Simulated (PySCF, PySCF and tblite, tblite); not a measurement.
# C5H8AlAsO: a path driven as pyramidal inversion, and NMR exchange, part 2 of 2

PySCF and tblite. Atoms count from 0.

## Step 8: Shieldings, end: BHandHLYP/pcSseg-1

The job: settings as JSON, then the geometry in Å.

```
{"job": {"kind": "nmr", "xc": "BHandHLYP", "basis": "pcSseg-1", "pop": false}, "charge": 0, "multiplicity": 1}
C      4.104125     0.847454     0.550699
C      2.946730     0.547332     0.436122
C      1.589768     0.191132     0.336683
C      0.934459     0.156315    -0.823308
O     -0.376947    -0.178865    -0.895905
C     -1.046606    -0.288299    -2.220297
Al    -2.136910    -0.708250    -0.584611
As    -3.582245     0.702535     0.713717
H      5.115117     1.109374     0.645689
H      1.077515    -0.063865     1.256112
H      1.409913     0.400831    -1.766637
H     -0.521658    -1.055390    -2.800375
H     -0.926708     0.668278    -2.742423
H     -1.998247    -2.227822    -0.276516
H     -4.116698    -0.648492     1.134986
H     -2.501180     0.562378     1.775866
```

The log of the run:

```text
coarse grid: 64544 points
cycle   1  E = -2748.2299747410  dE =  3.963e-01  |g| = 7.125e-01  |ddm| = 3.867e+00
cycle   2  E = -2748.2566483310  dE = -2.667e-02  |g| = 5.082e-01  |ddm| = 8.350e-01
cycle   3  E = -2748.2929992927  dE = -3.635e-02  |g| = 1.254e-01  |ddm| = 3.688e-01
cycle   4  E = -2748.2958781864  dE = -2.879e-03  |g| = 4.021e-02  |ddm| = 1.077e-01
cycle   5  E = -2748.2961624373  dE = -2.843e-04  |g| = 1.609e-02  |ddm| = 3.593e-02
cycle   6  E = -2748.2962237269  dE = -6.129e-05  |g| = 3.827e-03  |ddm| = 1.427e-02
cycle   7  E = -2748.2962271022  dE = -3.375e-06  |g| = 8.620e-04  |ddm| = 4.008e-03
final grid: 135192 points
cycle   8  E = -2748.2961940369  dE = -2.390e-08  |g| = 9.858e-04  |ddm| = 1.981e-03
cycle   9  E = -2748.2961938697  dE =  1.672e-07  |g| = 1.312e-03  |ddm| = 1.643e-03
cycle  10  E = -2748.2961942333  dE = -3.636e-07  |g| = 1.422e-04  |ddm| = 9.118e-04
cycle  11  E = -2748.2961942374  dE = -4.138e-09  |g| = 2.339e-05  |ddm| = 1.040e-04
cycle  12  E = -2748.2961942376  dE = -1.833e-10  |g| = 1.629e-05  |ddm| = 4.984e-05
converged SCF energy = -2748.2961942376

GIAO shielding tensors (ppm)
atom      isotropic    diamagn.    paramagn.     s11        s22        s33       span
  0 C       96.411     258.005    -161.594     30.156     46.818    212.259    182.103
  1 C      107.646     253.664    -146.018      2.917     12.335    307.685    304.768
  2 C       85.951     257.192    -171.241    -15.052    112.984    159.920    174.972
  3 C       13.894     251.969    -238.075    -98.796     66.633     73.845    172.641
  4 O      273.880     406.193    -132.313    196.765    293.193    331.684    134.919
  5 C      111.638     252.779    -141.141     66.898     83.116    184.899    118.001
  6 Al     426.599     795.030    -368.431    328.697    377.182    573.916    245.219
  7 As    2113.238    2880.917    -767.680   1971.723   2026.667   2341.324    369.601
  8 H       29.158      33.047      -3.889     24.986     25.085     37.404     12.418
  9 H       26.442      32.502      -6.060     22.085     26.550     30.690      8.605
 10 H       24.853      31.267      -6.413     21.798     23.411     29.351      7.554
 11 H       27.941      30.779      -2.839     24.771     25.408     33.643      8.872
 12 H       27.830      30.997      -3.166     24.782     25.737     32.971      8.189
 13 H       27.433      30.666      -3.232     22.869     25.864     33.567     10.699
 14 H       30.926      29.075       1.851     24.005     24.555     44.219     20.215
 15 H       30.882      32.148      -1.266     23.614     25.814     43.218     19.605
```

Wall time 52 s (1 thread of Arm Neoverse N1, shared host); peak memory 0.89 GiB.

Key values: HOMO -7.84 eV, LUMO 0.02 eV; dipole 2.31 D.

## Step 9: Kinetics and line shapes

The job: settings as JSON, then the geometry in Å.

```
{"job": {"smiles": "C#C/C=C/O[CH2][AlH][AsH2]", "charge": 0, "mult": 1, "motion": "inversion", "what": "arsenic", "atoms": [7], "drives": [{"terms": [["t", [15, 6, 14, 7], 0.3333333333333333], ["t", [6, 14, 15, 7], 0.3333333333333333], ["t", [14, 15, 6, 7], 0.3333333333333333]], "neg": true, "n": 8}], "study": "path", "level": {"kind": "nmr", "xc": "BHandHLYP", "basis": "pcSseg-1"}, "fields": [400, 700, 900], "first": 4, "seed": 683, "kind": "path"}, "charge": 0, "multiplicity": 1}
C      4.357603     0.655578     0.328534
C      3.189704     0.374930     0.321489
C      1.824453     0.037917     0.343775
C      1.031223     0.172677    -0.718714
O     -0.283973    -0.150734    -0.677503
C     -1.120352    -0.031549    -1.902770
Al    -1.992758    -0.743879    -0.233092
As    -3.398995     0.472767     1.287055
H      5.377174     0.900670     0.330188
H      1.424399    -0.346873     1.273492
H      1.392702     0.551340    -1.668206
H     -0.675428    -0.665135    -2.677492
H     -1.067380     1.008210    -2.248860
H     -1.825018    -2.291226    -0.217340
H     -4.180236    -0.820984     1.230774
H     -4.060716     0.885234    -0.016264
```

The log of the run:

```text
stationary points (kcal/mol above the start)
  n  kind          group   xTB      DFT    lowest mode
  0  minimum      C1       0.00     0.00      25.6
  1  saddle       C1      25.22    21.52    -584.6
  2  minimum      C1       0.12     0.19      28.3

GFN2-xTB energies: T/K, barrier G, reaction G (kcal/mol), k forward, k back (1/s)
 150.00    25.39     0.11   3.19e-25   4.56e-25
 200.00    25.43     0.11   6.83e-16   9.05e-16
 250.00    25.47     0.12   2.85e-10    3.6e-10
 298.15    25.50     0.12   1.25e-06   1.53e-06
 350.00    25.55     0.12    0.00081   0.000965
 400.00    25.60     0.12      0.086        0.1
 500.00    25.71     0.12       60.2       68.1

BHandHLYP/pcSseg-1 + D3(BJ) energies: T/K, barrier G, reaction G (kcal/mol), k forward, k back (1/s)
 150.00    21.70     0.18   7.65e-20   1.38e-19
 200.00    21.74     0.18   7.39e-12   1.17e-11
 250.00    21.77     0.19   4.81e-07   7.02e-07
 298.15    21.81     0.19   0.000637   0.000879
 350.00    21.86     0.19      0.164      0.216
 400.00    21.91     0.19       8.95       11.4
 500.00    22.02     0.19   2.48e+03   3.01e+03
```

Barriers by level (kcal/mol; entropies in cal/(mol K)). Zero-point and thermal terms come from xTB in every row. ΔG‡ leaves symmetry out; the rate counts one path; effective ΔG‡, where given, is the barrier that would give that rate by Eyring's equation alone:

```tsv
level	ΔE‡	with zero-point	ΔH‡	ΔS‡	ΔG‡ (298 K)	ΔE of reaction	k at 298 K (1/s)	effective ΔG‡
GFN2-xTB	25.22	25.24	24.99	-1.7	25.50	0.12	1.3e-06	25.50
BHandHLYP/pcSseg-1 + D3(BJ)	21.52	21.55	21.30	-1.7	21.81	0.19	0.00064	21.81
```

Sites that the driver pairs across this motion, and where their lines would merge (no couplings; faster rotations or exchange between molecules can average them sooner):

```tsv
nucleus	sites: shielding (ppm)	proton frequency (MHz)	spread (Hz)	coalescence (K)	lines at 298 K
$^{1}$H	H14: 31.25; H14 (end): 30.93	900	292	466	–
$^{17}$O	O4: 272.0; O4 (end): 273.9	900	234	462	–
$^{27}$Al	Al6: 425.9; Al6 (end): 426.6	900	161	455	–
$^{1}$H	H15: 30.82; H15 (end): 30.88	900	54	435	–
$^{1}$H	H12: 27.87; H12 (end): 27.83	900	39	430	–
```

Rows that set an atom against itself at the end compare its shielding in the two forms.

Lines of quadrupolar nuclei are broad, so their coalescence could hardly be seen.

## Step 10: Summary of results

This closing draws on all 2 parts.

| quantity | value |
| --- | --- |
| barrier (BHandHLYP/pcSseg-1 + D3(BJ)) | ΔE‡ 21.5, ΔG‡(298 K) 21.8 kcal/mol |
| barrier (GFN2-xTB) | ΔE‡ 25.2 kcal/mol |
| rate at 298 K | 0.00064 s⁻¹ |
| end of the path | 0.2 kcal/mol from the start |
| stages that failed or stayed incomplete | 1 |

What this shows: The barrier is 21.5 kcal/mol at the DFT level (xTB: 25.2); with thermal terms and the count of paths the DFT value gives a rate of 0.00064 s⁻¹ at 298 K. An error of 1.4 kcal/mol changes that rate tenfold. 
